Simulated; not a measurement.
# C₇H₅N+ (doublet): energies up the ladder, part 2 of 2

Wanted for C₇H₅N+ (doublet): energies up the ladder. Charge +1. Spin multiplicity 2.

Gaussian bases. The steps go on from the part before.

## (6) Single point, PBE-D4/def2-TZVPP

input.yaml

```yaml
crystal:
  periodic: [false, false, false]
  atoms:
    - { symbol: C, position_ang: [3.04377944, 0.54529258, -0.13403501] }
    - { symbol: "N", position_ang: [1.8757634, 0.33602694, -0.08265535] }
    - { symbol: C, position_ang: [0.56411247, 0.1010449, -0.02527065] }
    - { symbol: C, position_ang: [-0.33720346, 1.20683112, 0.04716776] }
    - { symbol: C, position_ang: [-1.67327622, 0.95519329, 0.10481536] }
    - { symbol: C, position_ang: [-2.13551936, -0.38256426, 0.09191318] }
    - { symbol: C, position_ang: [-1.24118401, -1.47731474, 0.0203852] }
    - { symbol: C, position_ang: [0.09912247, -1.24951066, -0.03808965] }
    - { symbol: H, position_ang: [0.06775517, 2.21133052, 0.05402122] }
    - { symbol: H, position_ang: [-2.3865228, 1.7682992, 0.16041671] }
    - { symbol: H, position_ang: [-3.20239116, -0.57367643, 0.13804026] }
    - { symbol: H, position_ang: [-1.63047882, -2.48793019, 0.01268689] }
    - { symbol: H, position_ang: [0.82496289, -2.05144227, -0.09393593] }
magnetization:
  spin_polarized: true
  initial_magnetization: 1
total_charge: 1
basis:
  gaussian: { orbitals: def2-TZVPP }
hamiltonian:
  xc: pbe
  dispersion: d4
```

On the command line:

```
> dft run input.yaml --threads 4 --pin off --max-ram 10240MiB --backend cpu --events-out ev --progress --plain --runs-dir out
```

What it wrote:

```text
Warning: RAYON_NUM_THREADS=4 ignored (pool sized by the plan → 4); use --threads N
Engine: dft, x86_64-unknown-linux-gnu
Functional definition: PBE
  parameter kappa = 0.804
  parameter beta = 0.06672455060314922
  exchange = pbe_x(kappa = kappa, mu = beta*pi^2/3)
  correlation = pbe_c(beta = beta)
1710 factors; their error is unknown
mean field evaluation 1: about -8778.9522 eV, gradient 7.9e1 eV
mean field evaluation 2: about -8539.7415 eV, gradient 2.1e2 eV
mean field evaluation 4: about -8780.1715 eV, gradient 7.1e1 eV
mean field evaluation 8: about -8811.5693 eV, gradient 5.8e0 eV
mean field evaluation 16: about -8811.7105 eV, gradient 9.0e-2 eV
mean field evaluation 32: about -8811.7106 eV, gradient 1.1e-5 eV
mean field evaluation 64: about -8810.7974 eV, gradient 5.5e-3 eV
mean field evaluation 96: about -8810.8402 eV, gradient 6.8e0 eV
mean field -8811.71055353 eV, -323.8243900502 hartree, gradient 1.1e-5 eV, S^2 0.755319; 9 other end points of the search recorded, 0 dependent functions left out
reference -8811.71059740 eV, -323.8243916623 hartree; 27, 26 occupied and 291, 292 virtual orbitals, 1710 factors
Total energy: -8812.04949561 eV, -323.8368459419 hartree
```

Run time: 2.5 min. Hardware: 4 threads of Intel Xeon at 2.50GHz (Skylake/Cascade Lake), shared host; peak memory 1.3 GiB.

## (7) Single point, r2SCAN-D4/def2-TZVPP

input.yaml, as its differences from that of step 6:

```diff
@@ -23,3 +23,3 @@
 hamiltonian:
-  xc: pbe
+  xc: r2scan
   dispersion: d4
```

On the command line:

```
> dft run input.yaml --threads 4 --pin off --max-ram 10240MiB --backend cpu --events-out ev --progress --plain --runs-dir out
```

What it wrote:

```text
Warning: RAYON_NUM_THREADS=4 ignored (pool sized by the plan → 4); use --threads N
[... 1 set-up line as earlier in the session ...]
Functional definition: r2SCAN
  parameter k0 = 0.174
  parameter k1 = 0.065
  parameter a1 = 4.9479
  exchange = r2scan_x(k0 = k0, k1 = k1, a1 = a1)
  correlation = r2scan_c
1710 factors; their error is unknown
mean field evaluation 1: about -8789.4226 eV, gradient 7.3e1 eV
mean field evaluation 2: about -8634.5778 eV, gradient 1.7e2 eV
mean field evaluation 4: about -8802.6204 eV, gradient 4.7e1 eV
mean field evaluation 8: about -8817.7388 eV, gradient 4.2e0 eV
mean field evaluation 16: about -8817.8114 eV, gradient 9.0e-2 eV
mean field evaluation 32: about -8812.4685 eV, gradient 2.2e1 eV
mean field evaluation 64: about -8816.9173 eV, gradient 5.9e-1 eV
mean field -8817.81139484 eV, -324.0485918330 hartree, gradient 1.7e-5 eV, S^2 0.766641; 8 other end points of the search recorded, 0 dependent functions left out
reference -8817.81141021 eV, -324.0485923980 hartree; 27, 26 occupied and 291, 292 virtual orbitals, 1710 factors
Total energy: -8817.89818076 eV, -324.0517811567 hartree
```

It took 3.1 min on 4 threads of Intel Xeon at 2.50GHz (Skylake/Cascade Lake), shared host; peak memory 1.4 GiB.

## (8) Single point, B3LYP-D4/def2-TZVPP

input.yaml, as its differences from that of step 7:

```diff
@@ -23,3 +23,3 @@
 hamiltonian:
-  xc: r2scan
+  xc: { name: B3LYP }
   dispersion: d4
```

On the command line:

```
> dft run input.yaml --threads 4 --pin off --max-ram 10240MiB --backend cpu --events-out ev --progress --plain --runs-dir out
```

What it wrote:

```text
Warning: RAYON_NUM_THREADS=4 ignored (pool sized by the plan → 4); use --threads N
[... 1 set-up line as earlier in the session ...]
Functional definition: B3LYP
  parameter a0 = 0.2
  parameter ax = 0.72
  parameter ac = 0.81
  exchange = (1 - a0 - ax)*slater_x + ax*b88_x + a0*exact_x
  correlation = (1 - ac)*vwn_rpa_c + ac*lyp_c
1710 factors; their error is unknown
mean field evaluation 1: about -8795.7577 eV, gradient 7.1e1 eV
mean field evaluation 2: about -8654.8390 eV, gradient 1.7e2 eV
mean field evaluation 4: about -8812.2515 eV, gradient 3.9e1 eV
mean field evaluation 8: about -8823.0671 eV, gradient 3.0e0 eV
mean field evaluation 16: about -8823.1087 eV, gradient 2.6e-2 eV
mean field evaluation 32: about -8822.8340 eV, gradient 1.9e0 eV
mean field -8823.10864087 eV, -324.2432620341 hartree, gradient 3.6e-5 eV, S^2 0.761462; 3 other end points of the search recorded, 0 dependent functions left out
reference -8823.10892944 eV, -324.2432726390 hartree; 27, 26 occupied and 291, 292 virtual orbitals, 1710 factors
Total energy: -8823.65165092 eV, -324.2632172855 hartree
```

It took 59 s on 4 threads of Intel Xeon at 2.50GHz (Skylake/Cascade Lake), shared host; peak memory 1.3 GiB.

## (9) Single point, wB97M-V/def2-TZVPP

input.yaml, as its differences from that of step 8:

```diff
@@ -23,3 +23,2 @@
 hamiltonian:
-  xc: { name: B3LYP }
-  dispersion: d4
+  xc: { name: wB97M-V }
```

On the command line:

```
> dft run input.yaml --threads 4 --pin off --max-ram 10240MiB --backend cpu --events-out ev --progress --plain --runs-dir out
```

What it wrote (excerpt; [...] marks lines left out):

```text
Warning: RAYON_NUM_THREADS=4 ignored (pool sized by the plan → 4); use --threads N
[...]
Functional definition: wB97M-V
[...]
  gx(w, u) = 1 - cx + cx01*u + cx10*w
  gss(w, u) = css00 + css04*u^4 + css10*w + css20*w^2 + css43*w^4*u^3
  gos(w, u) = cos00 + cos10*w + (cos20 + cos21*u)*w^2 + (cos60 + cos61*u)*w^6
[...]
      + integral(e_c_pw_mod_opposite_spin*gos(b97_w_opposite, b97_u_opposite)) + vv10(b, c)
1710 factors; their error is unknown
407 factors; integrals over basis functions are off by at most 1.2e-5 eV
[...]
mean field -8819.75661120 eV, -324.1200772160 hartree, gradient 4.6e-5 eV, S^2 0.770538; 1 other end points of the search recorded, 0 dependent functions left out
reference -8819.75666376 eV, -324.1200791475 hartree; 27, 26 occupied and 291, 292 virtual orbitals, 1710 factors
Total energy: -8819.75666376 eV, -324.1200791475 hartree
```

Run time: 1.8 min. Hardware: 4 threads of Intel Xeon at 2.50GHz (Skylake/Cascade Lake), shared host; peak memory 1.8 GiB.

## (10) Single point, B2PLYP/def2-TZVPP

input.yaml, as its differences from that of step 9:

```diff
@@ -23,2 +23,2 @@
 hamiltonian:
-  xc: { name: wB97M-V }
+  xc: { name: B2PLYP }
```

On the command line:

```
> dft run input.yaml --threads 4 --pin off --max-ram 10240MiB --backend cpu --events-out ev --progress --plain --runs-dir out
```

What it wrote (excerpt; [...] marks lines left out):

```text
Warning: RAYON_NUM_THREADS=4 ignored (pool sized by the plan → 4); use --threads N
[...]
Functional definition: B2PLYP
[...]
1944 factors; integrals over basis functions are off by at most 1.2e-3 eV
[...]
mean field -8804.58498903 eV, -323.5625303846 hartree, gradient 4.7e-6 eV, S^2 0.784824; 2 other end points of the search recorded, 0 dependent functions left out
8 core orbitals not correlated: weight in the atoms' cores, before any rotation towards them, 1.000 or more for the frozen orbitals, at most 0.000 for the correlated occupied ones
reference -8804.58517422 eV, -323.5625371904 hartree; 19, 18 occupied and 291, 292 virtual orbitals, 1944 factors
second order -40.00011894 eV of doubles, -0.00000000 eV of singles
Total energy: -8815.38520633 eV, -323.9594310500 hartree
```

Wall time 1.7 min (4 threads of Intel Xeon at 2.50GHz (Skylake/Cascade Lake), shared host); peak memory 1.3 GiB.

## (11) Single point, PBE0-D4/def2-TZVPP

input.yaml, as its differences from that of step 10:

```diff
@@ -23,2 +23,3 @@
 hamiltonian:
-  xc: { name: B2PLYP }
+  xc: pbe0
+  dispersion: d4
```

On the command line:

```
> dft run input.yaml --threads 4 --pin off --max-ram 10240MiB --backend cpu --events-out ev --progress --plain --runs-dir out
```

What it wrote:

```text
Warning: RAYON_NUM_THREADS=4 ignored (pool sized by the plan → 4); use --threads N
[... 2 set-up lines as earlier in the session ...]
  parameter a = 0.25
[... 2 set-up lines as earlier in the session ...]
  exchange = (1 - a)*pbe_x(kappa = kappa, mu = beta*pi^2/3) + a*exact_x
[... 1 set-up line as earlier in the session ...]
1710 factors; their error is unknown
mean field evaluation 1: about -8788.2086 eV, gradient 6.6e1 eV
mean field evaluation 2: about -8661.9789 eV, gradient 1.6e2 eV
mean field evaluation 4: about -8803.2447 eV, gradient 3.5e1 eV
mean field evaluation 8: about -8811.3235 eV, gradient 1.5e0 eV
mean field evaluation 16: about -8811.3423 eV, gradient 1.4e-1 eV
mean field evaluation 32: about -8812.0390 eV, gradient 1.2e0 eV
mean field -8812.25565040 eV, -323.8444219909 hartree, gradient 6.5e-6 eV, S^2 0.766461; 1 other end points of the search recorded, 0 dependent functions left out
reference -8812.25568423 eV, -323.8444232340 hartree; 27, 26 occupied and 291, 292 virtual orbitals, 1710 factors
Total energy: -8812.54135103 eV, -323.8549212954 hartree
```

Wall time 63 s (4 threads of Intel Xeon at 2.50GHz (Skylake/Cascade Lake), shared host); peak memory 1.4 GiB.

## (12) Single point, LDA/def2-TZVPP

input.yaml, as its differences from that of step 11:

```diff
@@ -23,3 +23,2 @@
 hamiltonian:
-  xc: pbe0
-  dispersion: d4
+  xc: lda
```

On the command line:

```
> dft run input.yaml --threads 4 --pin off --max-ram 10240MiB --backend cpu --events-out ev --progress --plain --runs-dir out
```

What it wrote:

```text
Warning: RAYON_NUM_THREADS=4 ignored (pool sized by the plan → 4); use --threads N
[... 1 set-up line as earlier in the session ...]
Functional definition: SPW92
  exchange = slater_x
  correlation = pw_c
1710 factors; their error is unknown
mean field evaluation 1: about -8708.7375 eV, gradient 8.1e1 eV
mean field evaluation 2: about -8457.6137 eV, gradient 2.2e2 eV
mean field evaluation 4: about -8707.6269 eV, gradient 7.6e1 eV
mean field evaluation 8: about -8742.9222 eV, gradient 5.7e0 eV
mean field evaluation 16: about -8743.0464 eV, gradient 1.2e-1 eV
mean field evaluation 32: about -8743.0465 eV, gradient 4.4e-5 eV
mean field evaluation 64: about -8742.1198 eV, gradient 4.1e-5 eV
mean field evaluation 96: about -8740.7983 eV, gradient 8.2e0 eV
mean field -8743.04649403 eV, -321.3010324058 hartree, gradient 7.5e-6 eV, S^2 0.752239; 10 other end points of the search recorded, 0 dependent functions left out
reference -8743.04653551 eV, -321.3010339303 hartree; 27, 26 occupied and 291, 292 virtual orbitals, 1710 factors
Total energy: -8743.04653551 eV, -321.3010339303 hartree
```

It took 2.2 min on 4 threads of Intel Xeon at 2.50GHz (Skylake/Cascade Lake), shared host; peak memory 1.4 GiB.

## (13) Single point, PBE0-D4/def2-SVP

input.yaml, as its differences from that of step 12:

```diff
@@ -21,4 +21,5 @@
 basis:
-  gaussian: { orbitals: def2-TZVPP }
+  gaussian: { orbitals: def2-SVP }
 hamiltonian:
-  xc: lda
+  xc: pbe0
+  dispersion: d4
```

On the command line:

```
> dft run input.yaml --threads 4 --pin off --max-ram 10240MiB --backend cpu --events-out ev --progress --plain --runs-dir out
```

What it wrote (excerpt; [...] marks lines left out):

```text
Warning: RAYON_NUM_THREADS=4 ignored (pool sized by the plan → 4); use --threads N
[... 7 set-up lines as earlier in the session ...]
1568 factors; their error is unknown
mean field evaluation 1: about -8784.1058 eV, gradient 5.5e1 eV
mean field evaluation 2: about -8675.3924 eV, gradient 1.4e2 eV
mean field evaluation 4: about -8797.4347 eV, gradient 2.7e1 eV
mean field evaluation 8: about -8802.7995 eV, gradient 1.1e0 eV
mean field evaluation 16: about -8802.7790 eV, gradient 9.9e-3 eV
mean field evaluation 32: about -8802.7508 eV, gradient 1.9e0 eV
mean field -8802.77899192 eV, -323.4961612152 hartree, gradient 2.0e-5 eV, S^2 0.765529; 4 other end points of the search recorded, 0 dependent functions left out
reference -8802.77901801 eV, -323.4961621741 hartree; 27, 26 occupied and 110, 111 virtual orbitals, 1568 factors
Total energy: -8803.06468482 eV, -323.5066602355 hartree
```

Run time: 26 s. Hardware: 4 threads of Intel Xeon at 2.50GHz (Skylake/Cascade Lake), shared host; peak memory 0.5 GiB.

## (14) Single point, PBE-D4/def2-SVP

input.yaml, as its differences from that of step 13:

```diff
@@ -23,3 +23,3 @@
 hamiltonian:
-  xc: pbe0
+  xc: pbe
   dispersion: d4
```

On the command line:

```
> dft run input.yaml --threads 4 --pin off --max-ram 10240MiB --backend cpu --events-out ev --progress --plain --runs-dir out
```

What it wrote (excerpt; [...] marks lines left out):

```text
Warning: RAYON_NUM_THREADS=4 ignored (pool sized by the plan → 4); use --threads N
[... 6 set-up lines as earlier in the session ...]
1568 factors; their error is unknown
mean field evaluation 1: about -8776.5504 eV, gradient 6.6e1 eV
mean field evaluation 2: about -8617.9847 eV, gradient 1.7e2 eV
mean field evaluation 4: about -8790.7673 eV, gradient 4.1e1 eV
mean field evaluation 8: about -8802.2561 eV, gradient 2.3e0 eV
mean field evaluation 16: about -8802.1899 eV, gradient 9.8e-3 eV
mean field evaluation 32: about -8802.1899 eV, gradient 5.5e-5 eV
mean field evaluation 64: about -8801.2631 eV, gradient 7.6e-1 eV
mean field evaluation 96: about -8800.4345 eV, gradient 1.2e1 eV
mean field -8802.18993113 eV, -323.4745136304 hartree, gradient 2.3e-6 eV, S^2 0.754921; 10 other end points of the search recorded, 0 dependent functions left out
reference -8802.18996848 eV, -323.4745150030 hartree; 27, 26 occupied and 110, 111 virtual orbitals, 1568 factors
Total energy: -8802.52886669 eV, -323.4869692826 hartree
```

Run time: 63 s. Hardware: 4 threads of Intel Xeon at 2.50GHz (Skylake/Cascade Lake), shared host; peak memory 0.39 GiB.

## (15) Geometries side by side

```csv
level,C1–N2 (Å),N2–C3 (Å),C3–C4 (Å),rotational constants (MHz),highest frequency (cm⁻¹),CPU time
PBE0-D4/def2-TZVP,1.1877,1.3338,1.4284,"5437.8, 1690.3, 1289.5",-,14 min
PBE0-D4/def2-SVP,1.1953,1.3358,1.4363,"5388.9, 1671.6, 1275.8",3252,3.7 min
```

Constants are for the commonest isotopes at the equilibrium geometry; times are CPU times of the relaxations.

## (16) Total energies

```csv
level,energy (eV),CPU time
PBE-D4/def2-TZVPP,-8812.0495,4.1 min
r2SCAN-D4/def2-TZVPP,-8817.8982,5.6 min
B3LYP-D4/def2-TZVPP,-8823.6517,2.1 min
wB97M-V/def2-TZVPP,-8819.7567,4.3 min
B2PLYP/def2-TZVPP,-8815.3852,3.5 min
PBE0-D4/def2-TZVPP,-8812.5414,2.4 min
LDA/def2-TZVPP,-8743.0465,2.8 min
PBE0-D4/def2-SVP,-8803.0647,42 s
PBE-D4/def2-SVP,-8802.5289,1.9 min
```

## (17) Summary of results

The summary covers parts 1 to 2.

```
                       quantity             value
      C1–N2 at PBE0-D4/def2-SVP           1.195 Å
      N2–C3 at PBE0-D4/def2-SVP           1.336 Å
      C3–C4 at PBE0-D4/def2-SVP           1.436 Å
frequencies at PBE0-D4/def2-SVP  122 to 3252 cm⁻¹
      energy at PBE-D4/def2-SVP      -8802.529 eV
```

**Reading.** The C–N distance spreads over 0.008 Å, from PBE0-D4/def2-TZVP (shortest) to PBE0-D4/def2-SVP. No mode is imaginary, so the geometry is a minimum. These totals serve in differences with atoms or fragments at the same level; alone they don't rank the methods.
